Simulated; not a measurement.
# CdIrC4N4: a trial structure relaxed, part 2 of 4

Where does this trial cell of CdIrC4N4 go when cell and atoms are let free?

DFT PBE, scalar-relativistic, plane waves, PAW.

### Step 3. A loose first relaxation

input.yaml

```yaml
crystal:
  lattice:
    - [5.97961674, 0.0, 0.0]
    - [0.0, 5.97961674, 0.0]
    - [0.0, 0.0, 5.97961674]
  atoms:
    - { symbol: Cd, position: [0.0, 0.0, 0.0] }
    - { symbol: Ir, position: [0.5, 0.5, 0.5], spin: 1.0 }
    - { symbol: C, position: [0.19320266, 0.19320266, 0.19320266] }
    - { symbol: C, position: [0.19320266, 0.80679734, 0.80679734] }
    - { symbol: C, position: [0.80679734, 0.19320266, 0.80679734] }
    - { symbol: C, position: [0.80679734, 0.80679734, 0.19320266] }
    - { symbol: "N", position: [0.30616974, 0.30616974, 0.30616974] }
    - { symbol: "N", position: [0.30616974, 0.69383026, 0.69383026] }
    - { symbol: "N", position: [0.69383026, 0.30616974, 0.69383026] }
    - { symbol: "N", position: [0.69383026, 0.69383026, 0.30616974] }
basis:
  ecutwfc: 420
kpoints:
  mp_grid: { grid: [4, 4, 4] }
hamiltonian:
  xc: pbe
scf:
  occupations: { method: gaussian, width: 0.1 }
  lower_state_search: "off"
output:
  forces: true
  stress: true
  eigenvalues: true
  populations: true
magnetization:
  spin_polarized: true
relax:
  adjacent_minimum: "off"
  f_tol: 0.04
  max_steps: 70
  cell: { stress_tol: 0.4 }
```

Started as:

```bash
$ dft run input.yaml --threads 1 --pin off --max-ram 2560MiB --backend cpu --events-out ev --progress --plain --runs-dir out
```

The log of the run:

```text
Warning: RAYON_NUM_THREADS=1 ignored (pool sized by the plan → 1); use --threads N
Engine: dft, x86_64-unknown-linux-gnu
Pseudopotentials: kind: paw
Pseudopotential: Cd, paw, valence charge 20, recommended cutoff 420 eV (normal), Cd.paw
Pseudopotential: Ir, paw, valence charge 17, recommended cutoff 420 eV (normal), Ir.paw
Pseudopotential: C, paw, valence charge 4, recommended cutoff 420 eV (normal), C.paw
Pseudopotential: N, paw, valence charge 5, recommended cutoff 420 eV (normal), N.paw
Functional definition: PBE
  parameter kappa = 0.804
  parameter beta = 0.06672455060314922
  exchange = pbe_x(kappa = kappa, mu = beta*pi^2/3)
  correlation = pbe_c(beta = beta)
Crystal: 10 atoms, lattice volume = 213.806 Å³
Basis set: ecut = 420 eV, 4139 PW (Γ), exchange–correlation on 80×80×80 points (8 copies of the dense FFT grid, shifted against one another)
Bands: 47, of which v1, the nominal top of the filled ones, is band 37 counted from 1 (36 counted from 0)
Symmetry: 24 space group operations
Space group: P-43m (ITA 215), of the structure as read, at distance tolerance 6.0e-5 Å
Magnetic group: BNS 215.70 (UNI 1572), of the structure as read, at distance tolerance 6.0e-5 Å
k-points: 10 of 64 (time reversal used)
Non-local potential: Cd, projectors of the file, l = 0: 3, l = 1: 2, l = 2: 2, l = 3: 1
Non-local potential: Ir, projectors of the file, l = 0: 3, l = 1: 2, l = 2: 2, l = 3: 1
Non-local potential: C, projectors of the file, l = 0: 2, l = 1: 2, l = 2: 1
Non-local potential: N, projectors of the file, l = 0: 2, l = 1: 2, l = 2: 1
PAW form: soft (Blöchl's): semilocal exchange-correlation on the pseudo side does not see the compensation charge
PAW one-centre angular grid: Cd, 590 points (default); XC on 64 Gauss nodes
PAW one-centre angular grid: Ir, 590 points (default); XC on 64 Gauss nodes
PAW one-centre angular grid: C, 110 points (default); XC on 64 Gauss nodes
PAW one-centre angular grid: N, 110 points (default); XC on 64 Gauss nodes
Initial density: superposition of atomic densities (chi_scale 0.1, normalization cell, long waves kept (reshape's long-wave potential 0.27 eV rms))
Starting moments: Σ|m| = 1 μB on 1 of 10 sites
Initial wavefunctions: pseudopotential atomic-orbital guess
Functional: x = pbe(κ = 0.804, μ = 0.2195149727645171), c = pbe(β = 0.06672455060314922)
SCF iter   1: F=—  HF=-22727.187608 eV  |F-HF|=—  |Δ(HF+E_count)|=         —  Δρ=5.14e-2 (↑4.81e-2 ↓5.14e-2)  dr2=2.55e1  dr2_m=4.25e-1  M=2.722 μB ∫|m|=2.722 μB  β_m=1.00  ethr=3.10e-3  ⟨swp⟩=6.0  Hψ=3870  notcnv=0  defer=5
preconditioner: auto → none  [metal: Δε(μ)=0.062 eV  Ē_g=12.090 eV  σ=0.100 eV  W_gap=0.34  n_scr=32 (ndim 8)  ℏωp=19.2 eV  f_vac=0.264  D(μ)=5.45/eV (n_scr^D=32)  sad-step TF]
SCF iter   2: F=—  HF=-22724.113895 eV  |F-HF|=—  |Δ(HF+E_count)|=    3.07e0  Δρ=3.07e-2 (↑3.06e-2 ↓3.07e-2)  dr2=9.79e0  dr2_m=4.98e-2  M=3.000 μB ∫|m|=3.007 μB  β_m=1.00  ethr=3.10e-3  ⟨swp⟩=3.0  Hψ=1915  notcnv=0  defer=20
preconditioner: auto → Resta (q_TF=auto, 2.281 Å⁻¹)  ε∞=3.6  [insulator: Δε(μ)=0.649 eV  Ē_g=11.860 eV  σ=0.100 eV  W_gap=1.00  n_scr=32 (ndim 8)  ℏωp=19.2 eV  f_vac=0.259  D(μ)=0.00/eV (n_scr^D=0)  ε∞_Penn≈3.6]
spin=Collinear: Resta preconditioning applied to the charge; magnetization (m = ρ↑ − ρ↓) channel mixes plain (no charge-response kernel on spin).
SCF iter   3: F=—  HF=-22721.446901 eV  |F-HF|=—  |Δ(HF+E_count)|=    2.67e0  Δρ=1.11e-2 (↑1.11e-2 ↓1.07e-2)  dr2=1.56e0  dr2_m=1.13e-3  M=3.000 μB ∫|m|=3.006 μB  β_m=0.30  ethr=3.10e-3  ⟨swp⟩=3.0  Hψ=1899  notcnv=0  defer=45
SCF iter   4: F=—  HF=-22720.976891 eV  |F-HF|=—  |Δ(HF+E_count)|=   4.70e-1  Δρ=6.54e-3 (↑6.00e-3 ↓6.54e-3)  dr2=3.72e-1  dr2_m=1.90e-3  M=3.000 μB ∫|m|=3.003 μB  β_m=0.30  ethr=2.14e-3  ⟨swp⟩=2.3  Hψ=1448  notcnv=0  defer=68
SCF iter   5: F=—  HF=-22720.907836 eV  |F-HF|=—  |Δ(HF+E_count)|=   6.91e-2  Δρ=2.27e-3 (↑2.26e-3 ↓2.27e-3)  dr2=4.36e-2  dr2_m=1.49e-3  M=3.000 μB ∫|m|=3.004 μB  β_m=0.30  ethr=5.09e-4  ⟨swp⟩=2.8  Hψ=1905  notcnv=0  defer=69
SCF iter   6: F=—  HF=-22720.918979 eV  |F-HF|=—  |Δ(HF+E_count)|=   1.11e-2  Δρ=1.28e-3 (↑1.12e-3 ↓1.28e-3)  dr2=8.70e-3  dr2_m=8.07e-4  M=3.000 μB ∫|m|=3.004 μB  β_m=0.30  ethr=5.97e-5  ⟨swp⟩=2.1  Hψ=1493  notcnv=0  defer=69
SCF iter   7: F=—  HF=-22720.925021 eV  |F-HF|=—  |Δ(HF+E_count)|=   6.04e-3  Δρ=7.79e-4 (↑7.79e-4 ↓6.63e-4)  dr2=3.42e-3  dr2_m=4.07e-4  M=3.000 μB ∫|m|=3.004 μB  β_m=0.30  ethr=1.19e-5  ⟨swp⟩=1.1  Hψ=1031  notcnv=0  defer=69
SCF iter   8: F=—  HF=-22720.928830 eV  |F-HF|=—  |Δ(HF+E_count)|=   3.81e-3  Δρ=4.19e-4 (↑4.19e-4 ↓3.44e-4)  dr2=1.63e-4  dr2_m=2.33e-4  M=3.000 μB ∫|m|=3.004 μB  β_m=0.30  ethr=4.68e-6  ⟨swp⟩=2.0  Hψ=1327  notcnv=0  defer=69
Mixer restart at iter 8: flushing history
spin-set hold released at iteration 8 (site moments contracting): the magnetisation degrees of freedom join the quasi-Newton model from the next iteration; the mixer history was flushed
SCF iter   9: F=—  HF=-22720.929568 eV  |F-HF|=—  |Δ(HF+E_count)|=   7.38e-4  Δρ=3.08e-4 (↑3.08e-4 ↓2.37e-4)  dr2=6.72e-5  dr2_m=1.25e-4  M=3.000 μB ∫|m|=3.004 μB  β_m=0.63  ethr=2.23e-7  ⟨swp⟩=2.0  Hψ=1331  notcnv=0  defer=69
SCF iter  10: F=—  HF=-22720.930411 eV  |F-HF|=—  |Δ(HF+E_count)|=   8.43e-4  Δρ=8.44e-5 (↑8.44e-5 ↓5.06e-5)  dr2=2.46e-5  dr2_m=3.89e-6  M=3.000 μB ∫|m|=3.004 μB  β_m=0.59  ethr=9.20e-8  ⟨swp⟩=2.0  Hψ=1593  notcnv=0  defer=69
SCF iter  11: F=—  HF=-22720.930456 eV  |F-HF|=—  |Δ(HF+E_count)|=   4.48e-5  Δρ=3.28e-5 (↑1.89e-5 ↓3.28e-5)  dr2=2.49e-6  dr2_m=9.58e-7  M=3.000 μB ∫|m|=3.004 μB  β_m=0.78  ethr=3.37e-8  ⟨swp⟩=2.0  Hψ=1401  notcnv=0  defer=69
SCF iter  12: F=—  HF=-22720.930460 eV  |F-HF|=—  |Δ(HF+E_count)|=   3.44e-6  Δρ=2.37e-5 (↑2.37e-5 ↓7.71e-6)  dr2=2.09e-6  dr2_m=2.60e-7  M=3.000 μB ∫|m|=3.004 μB  β_m=0.78  ethr=3.42e-9  ⟨swp⟩=2.1  Hψ=1419  notcnv=0  defer=69
SCF iter  13: F=—  HF=-22720.930460 eV  |F-HF|=—  |Δ(HF+E_count)|=   5.62e-7  Δρ=5.78e-6 (↑4.65e-6 ↓5.78e-6)  dr2=3.10e-7  dr2_m=1.51e-8  M=3.000 μB ∫|m|=3.004 μB  β_m=0.68  ethr=2.86e-9  ⟨swp⟩=2.0  Hψ=1296  notcnv=0  defer=69
iter 14 did not close the SCF: its close was put off for a magnetic moment that had not settled (scf_convergence_deferred on its scf_iter line)
SCF iter  14: F=-22720.930460 eV  HF=-22720.930460 eV  |F-HF|=6.42e-9  |Δ(HF+E_count)|=   2.63e-8  Δρ=3.24e-6 (↑3.24e-6 ↓1.81e-6)  dr2=2.84e-8  dr2_m=8.76e-9  M=3.000 μB ∫|m|=3.004 μB  β_m=0.83  ethr=1.37e-10  ⟨swp⟩=11.1  Hψ=3948  notcnv=0
SCF iter  15: F=-22720.930460 eV  HF=-22720.930460 eV  |F-HF|=1.95e-9  |Δ(HF+E_count)|=   2.32e-8  Δρ=8.13e-7 (↑8.13e-7 ↓7.03e-7)  dr2=1.51e-9  dr2_m=7.94e-10  M=3.000 μB ∫|m|=3.004 μB  ethr=3.89e-11  ⟨swp⟩=2.0  Hψ=2929  notcnv=0
SCF 1 converged in 15 iterations: F = -22720.930460 eV  dr2 = 1.51e-9
relax step   1: F+E_penalty+E_count = -22720.93046021 eV  Δ(F+E_penalty+E_count) = +0.000e0 eV  max|allowed force component| = 1.544e0 eV/Å  Δτ_max = 0.0000 Å  P = +6.069 GPa  Ω = 213.806 Å³  (15 SCF iters, dr2 threshold 1.00e-7 eV, accepted)
[... from here on, the SCF cycles and remarks between the steps are left out ...]
relax step   2: F+E_penalty+E_count = -22721.82017259 eV  Δ(F+E_penalty+E_count) = -8.897e-1 eV  max|allowed force component| = 3.869e-1 eV/Å  Δτ_max = 0.0805 Å  P = +1.905 GPa  Ω = 230.596 Å³  energy of the carried Pulay correction = -2.897e-2 eV  (10 SCF iters, dr2 threshold 1.00e-6 eV, accepted)
relax step   3: F+E_penalty+E_count = -22721.91876216 eV  Δ(F+E_penalty+E_count) = -9.859e-2 eV  max|allowed force component| = 9.600e-2 eV/Å  Δτ_max = 0.0308 Å  P = +0.502 GPa  Ω = 238.452 Å³  energy of the carried Pulay correction = -4.179e-2 eV  (8 SCF iters, dr2 threshold 1.00e-6 eV, accepted)
relax step   4: F+E_penalty+E_count = -22721.92361728 eV  Δ(F+E_penalty+E_count) = -4.855e-3 eV  max|allowed force component| = 7.956e-3 eV/Å  Δτ_max = 0.0111 Å  P = +0.053 GPa  Ω = 241.334 Å³  energy of the carried Pulay correction = -4.639e-2 eV  (7 SCF iters, dr2 threshold 6.29e-7 eV, accepted)
relax step   5: F+E_penalty+E_count = -22722.00501278 eV  Δ(F+E_penalty+E_count) = -8.140e-2 eV  max|allowed force component| = 1.194e-2 eV/Å  Δτ_max = 0.0000 Å  P = +0.496 GPa  Ω = 241.334 Å³  stress off target by 4.96e-1 GPa  SCF on the basis re-selected at this cell (its energy is not comparable with the rows above)  (7 SCF iters)
relax step   6: F+E_penalty+E_count = -22722.00559922 eV  Δ(F+E_penalty+E_count) = -5.864e-4 eV  max|allowed force component| = 1.678e-2 eV/Å  Δτ_max = 0.0051 Å  P = +0.077 GPa  Ω = 243.767 Å³  energy of the carried Pulay correction = -4.005e-3 eV  (9 SCF iters, dr2 threshold 6.14e-7 eV, accepted)
relax step   7: F+E_penalty+E_count = -22722.00971327 eV  Δ(F+E_penalty+E_count) = -4.114e-3 eV  max|allowed force component| = 1.702e-2 eV/Å  Δτ_max = 0.0000 Å  P = +0.084 GPa  Ω = 243.767 Å³  stress off target by 8.38e-2 GPa  SCF on the basis re-selected at this cell (its energy is not comparable with the rows above)  (4 SCF iters)
basis re-selected at this cell: Δ(F+E_penalty+E_count) = -4.114e-3 eV, ΔP = +0.006 GPa vs the last step (what re-selecting the basis moved, of the pressure what is left beyond the Pulay correction that the steps carried, after the strain that the cell walked since its last selection, with what the two solves' SCF thresholds leave and, on support functions, any second-order correction that the steps lacked; it is no measure of the basis error at this ecutwfc). This SCF's stress stands 8.38e-2 GPa from its target on what of the cell is left free (relax.cell.stress_tol is 4.00e-1 GPa) and its largest allowed force component is 1.70e-2 eV/Å (relax.f_tol is 4.00e-2 eV/Å): within both
SCF converged after 4 iterations
Magnetization: 3.0000 μB (38.0000 up, 35.0000 down)
Absolute magnetization: 3.0053 μB (∫|ρ↑−ρ↓|, with the PAW one-centre terms)
Spin contamination: 0.0052 ħ² per cell (⟨S²⟩ above its minimum at these occupations)
Per-site moments (μB) at R_I (Å): [(0.00845581296746928, 0.9172472942062898), (1.2996118438947677, 0.8314855105401596), (0.03545360515039537, 0.4828500743379772), (0.035453605150395355, 0.4828500743379771), (0.035453605150395334, 0.4828500743379771), (0.03545360515039538, 0.4828500743379774), (0.026936769239884136, 0.4828500743379772), (0.026936769239884122, 0.4828500743379771), (0.02693676923988413, 0.4828500743379771), (0.026936769239884164, 0.4828500743379774)]
Free energy (F): -22722.009713 eV
Harris-Foulkes:  -22722.009713 eV  (|F-HF|=4.02e-8)
Internal energy: -22722.009713 eV  (E = F + TS)
E sigma→0 (E₀):  -22722.009713 eV
Fermi energy:    1.426151 eV
--- Per-component energies (eV) ---
  E_band       = -1362.957595
  E_kinetic    = 1976.276063
  E_local      = -10639.943462  (includes V_loc(G=0)·N_el)
  E_nonlocal   = 408.912519
  E_hartree    = 4402.764092
  E_xc         = -858.915477
  E_vxc        = -1039.451555  (∫ρ·V_xc dr)
  E_paw        = -14212.771241  (= ΣΔE_a)
  E_vpaw       = -874.280732  (= ΣTr[D̂ρ^β])
  E_aug_tail   = 0.000553  (compensation charges beyond the density's cutoff)
  E_ewald      = -3798.332761
  E_smearing   = -0.000000  (= −TS)
  E_closure    = -0.000000  (closes the sum)
  Σ components = -22722.009713   (vs F -22722.009713, Δ=0.00e0)
--- Forces (eV/Å), atoms counted from 1 ---
  atom   1  Cd     0.00000000     0.00000000     0.00000000
  atom   2  Ir    -0.00000000    -0.00000000    -0.00000000
  atom   3  C      0.00938275     0.00938275     0.00938275
  atom   4  C      0.00938275    -0.00938275    -0.00938275
  atom   5  C     -0.00938275     0.00938275    -0.00938275
  atom   6  C     -0.00938275    -0.00938275     0.00938275
  atom   7  N     -0.01701996    -0.01701996    -0.01701996
  atom   8  N     -0.01701996     0.01701996     0.01701996
  atom   9  N      0.01701996    -0.01701996     0.01701996
  atom  10  N      0.01701996     0.01701996    -0.01701996
  max |Σ_I F_I| component: 3.47e-17 eV/Å
--- Stress (GPa, compression-positive) ---
        0.083830      -0.000000       0.000000
       -0.000000       0.083830      -0.000000
        0.000000      -0.000000       0.083830
  P = ⅓ Tr σ = 0.0838 GPa (0.838 kbar)
--- Band table (eV; the first three rows and the last of 20) ---
  k-point 0 ↑: bands = ["-100.4270", "-91.5781", "-61.4933", "-61.4933", "-61.4933", "-48.5976", "-48.5976", "-48.5976", "-16.7724", "-16.6638", "-16.6638", "-16.6638", "-7.7676", "-7.3998", "-7.3998", "-7.3998", "-6.5552", "-6.5552", "-6.5552", "-6.3956", "-6.3956", "-4.8825", "-3.7223", "-3.7223", "-3.1866", "-3.1866", "-3.1866", "-2.6451", "-2.6451", "-2.6451", "-1.9315", "-1.9315", "-1.9315", "-0.3329", "-0.3329", "0.6410", "0.6410", "0.6410", "5.2124", "5.2124", "5.2124", "5.6052", "5.8118", "5.8118", "5.9918", "5.9918", "5.9918"]
[... 3 lines left out ...]
--- Relaxed structure (5 steps of the walk, 5 accepted, 2 SCFs on fresh bases) ---
  F+E_penalty+E_count = -22722.00971327 eV   max|allowed force component| = 1.702e-2 eV/Å   (the final SCF, on the basis selected at the relaxed cell)
  cell:  # Å, volume = 243.7672 Å³
    - [6.246812004646564, -1.7333369499485123e-33, 1.0432120532097528e-33]
    - [1.9259299443872356e-34, 6.246812004646564, 1.4765462906968805e-33]
    - [5.296307347064899e-34, 1.4765462906968805e-33, 6.246812004646564]
  atoms:
    - { symbol: Cd, position: [-4.895540956878874e-19, -3.1186409058635943e-19, -4.786751157837135e-19] }
    - { symbol: Ir, position: [0.49999999999999994, 0.49999999999999994, 0.49999999999999994] }
    - { symbol: C, position: [0.2055149514730588, 0.2055149514730588, 0.2055149514730588] }
    - { symbol: C, position: [0.2055149514730588, 0.7944850485269411, 0.7944850485269411] }
    - { symbol: C, position: [0.7944850485269411, 0.2055149514730588, 0.7944850485269411] }
    - { symbol: C, position: [0.7944850485269411, 0.7944850485269411, 0.2055149514730588] }
    - { symbol: N, position: [0.3137005086539063, 0.3137005086539063, 0.3137005086539063] }
    - { symbol: N, position: [0.3137005086539063, 0.6862994913460936, 0.6862994913460938] }
    - { symbol: N, position: [0.6862994913460936, 0.3137005086539063, 0.6862994913460938] }
    - { symbol: N, position: [0.6862994913460936, 0.6862994913460936, 0.3137005086539063] }
--- Löwdin populations: 10 sites ---
  site symbol       q [e]    m [muB]
     0     Cd     18.5414     0.0100
     1     Ir     15.8369     1.9740
     2      C      4.2231     0.1057
     3      C      4.2231     0.1057
     4      C      4.2231     0.1057
     5      C      4.2231     0.1057
     6      N      5.2509     0.1064
     7      N      5.2509     0.1064
     8      N      5.2509     0.1064
     9      N      5.2509     0.1064
  spilling = 0.009942 (of n_electrons = 73.000000)
```

It took 2.1 min on 1 thread of AMD EPYC 7R13 (Zen 3), shared host; peak memory 0.59 GiB.

The steps of the relaxation:

| step | energy from step 1 (eV/cell) | largest force component (eV/Å) | pressure (GPa) | volume (Å³) |
| --- | --- | --- | --- | --- |
| 1 | 0.0000 | 1.5441 | 6.07 | 213.81 |
| 2 | -0.8897 | 0.3869 | 1.90 | 230.60 |
| 3 | -0.9883 | 0.0960 | 0.50 | 238.45 |
| 4 | -0.9932 | 0.0080 | 0.05 | 241.33 |
| 5 | -1.0746 | 0.0119 | 0.50 | 241.33 |
| 6 | -1.0751 | 0.0168 | 0.08 | 243.77 |
| 7 | -1.0793 | 0.0170 | 0.08 | 243.77 |

Step 1 is the start. Steps 5, 7 each repeat the geometry before them on a plane-wave basis chosen anew, so the energy can jump there without any move.

|  | before | after | change |
| --- | --- | --- | --- |
| a (Å) | 5.980 | 6.247 | +4.5 % |
| b (Å) | 5.980 | 6.247 | +4.5 % |
| c (Å) | 5.980 | 6.247 | +4.5 % |
| volume (Å³/atom) | 21.38 | 24.38 | +14.0 % |
| shortest distance (Å) | 1.170 | 1.171 | 0.0 % |
| space group (0.01 Å) | P-43m | P-43m | same |

Forces and stress were held to the start's 24 operations: a distortion of lower symmetry was not tested.

Per atom:

| atom | moment in the atom's sphere (μB) | Löwdin electrons |
| --- | --- | --- |
| Cd1 | 0.01 | 18.54 |
| Ir2 | 1.30 | 15.84 |
| C3 | 0.04 | 4.22 |
| C4 | 0.04 | 4.22 |
| C5 | 0.04 | 4.22 |
| C6 | 0.04 | 4.22 |
| N7 | 0.03 | 5.25 |
| N8 | 0.03 | 5.25 |
| N9 | 0.03 | 5.25 |
| N10 | 0.03 | 5.25 |

The Löwdin counts miss 0.73 of the 73 electrons, which the atomic orbitals do not span, so they are no charges.

(Continued in part 3 of 4.)
